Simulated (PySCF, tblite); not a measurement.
# C₆H₁₆AsB: geometry, infrared bands and NMR shifts

What infrared bands and NMR shifts should C₆H₁₆AsB (`C=C[C@@H](CC)C[BH2-][AsH3+]`) show?

The runs use tblite 0.8.0 and PySCF 2.14.0, with density-fitted response routines of our own; the level of theory stands in each step. All values are computed, except where a source is named. Atoms count from 0, in the outputs and in this text.

### Step 1. The starting structure

24 atoms, charge 0, multiplicity 1; geometry from: force field or distance geometry start.

Bonds of the start (Å): C0–C1 1.34, C1–C2 1.53, C2–C3 1.54, C3–C4 1.54, C2–C5 1.54, C5–B6 1.62, B6–As7 2.06, C0–H8 1.09, C0–H9 1.08, C1–H10 1.08, C2–H11 1.10, C3–H12 1.10, C3–H13 1.12, C4–H14 1.12, C4–H15 1.11, C4–H16 1.11, C5–H17 1.12, C5–H18 1.10, B6–H19 1.19, B6–H20 1.18, As7–H21 1.56, As7–H22 1.56, As7–H23 1.55.

### Step 2. Geometry optimisation with GFN2-xTB

Job settings and geometry (Å):

```
{"job": {"kind": "relax", "xc": "GFN2-xTB", "basis": "xTB"}, "charge": 0, "multiplicity": 1}
C     -0.969100     2.107000     0.595200
C     -1.162600     1.056200    -0.209800
C     -0.385500    -0.244800     0.004300
C     -1.379600    -1.392600     0.254500
C     -2.133000    -1.238900     1.591700
C      0.464200    -0.554900    -1.243300
B      1.665300     0.507600    -1.491000
As     3.100900     0.367500    -0.014600
H     -1.534900     3.017900     0.422300
H     -0.277500     2.077700     1.425900
H     -1.872300     1.121500    -1.019700
H      0.273600    -0.167500     0.887100
H     -2.117400    -1.475400    -0.559800
H     -0.813100    -2.359700     0.306200
H     -2.778800    -0.324100     1.561900
H     -2.782700    -2.121700     1.765000
H     -1.415000    -1.152900     2.433100
H      0.931300    -1.563900    -1.131000
H     -0.171800    -0.578000    -2.143200
H      1.245100     1.618800    -1.510900
H      2.174400     0.280200    -2.533400
H      2.503900     1.322900     1.069100
H      3.069700    -1.157100     0.326400
H      4.353200     0.874000    -0.778300
```

Run with:

```
> OMP_NUM_THREADS=1 python probes_run.py task.json out
```

The driver reads the jobs from task.json and runs them one after another.

**Question.** This job is followed by: GFN2-xTB harmonic vibrations, gas phase; GIAO PBE0/pcSseg-1 NMR shielding, non-relativistic, gas phase. What will the session give for the following? strongest single infrared mode (GFN2-xTB); zero-point energy (GFN2-xTB); ¹³C shifts against TMS (PBE0/pcSseg-1); ¹H shifts against TMS (PBE0/pcSseg-1, means over atoms taken as alike); ¹¹B shifts against BF3·OEt2 (PBE0/pcSseg-1); ⁷⁵As shifts against AsH3 (PBE0/pcSseg-1).

As calculated:

| quantity | value |
| --- | --- |
| strongest single infrared mode (GFN2-xTB) | 1996 cm⁻¹, 525 km/mol |
| zero-point energy (GFN2-xTB) | 123.1 kcal/mol |
| ¹³C shifts against TMS (PBE0/pcSseg-1) | 155.5, 120.9, 61.6, 36.0, 24.6, 15.4 ppm |
| ¹H shifts against TMS (PBE0/pcSseg-1, means over atoms taken as alike) | 5.80, 5.31, 5.11, 3.43, 2.80, 2.79, 1.55, 1.22, 0.96, 0.94, 0.94, 0.73 ppm |
| ¹¹B shifts against BF3·OEt2 (PBE0/pcSseg-1) | -17.6 ppm |
| ⁷⁵As shifts against AsH3 (PBE0/pcSseg-1) | 228 ppm |

The optimisation took 150 steps and gained 1.610 eV; among the close pairs (by a distance rule), B6–As7 changed most, from 2.064 to 2.146 Å. All 66 modes are real, so the xTB geometry is a minimum. The strongest single mode, at 1996 cm⁻¹, moves mainly H21. GFN2-xTB is a fitted tight-binding method: band positions and strengths are rough. Its intensities can rank the bands wrongly. The most deshielded carbon is C1 (alkene CH), at 155.5 ppm: as expected for a trigonal carbon in a double bond. The most deshielded hydrogen is H10 (hydrogen on an alkene CH), at 5.80 ppm: a vinylic proton, deshielded by the sp2 carbon and the C=C anisotropy. At PBE0/pcSseg-1: The widest tensor belongs to C1: span 234 ppm, with a paramagnetic part of -227 ppm. Spin-orbit coupling is left out, which matters for shieldings and couplings at and beside the heavy atoms.

Wall times with 24 atoms in the input: PBE0/pcSseg-1 NMR shielding in PySCF, 74 s, on one thread of Arm Neoverse V2. Each time covers all that its run computed. The hosts were shared with other jobs.
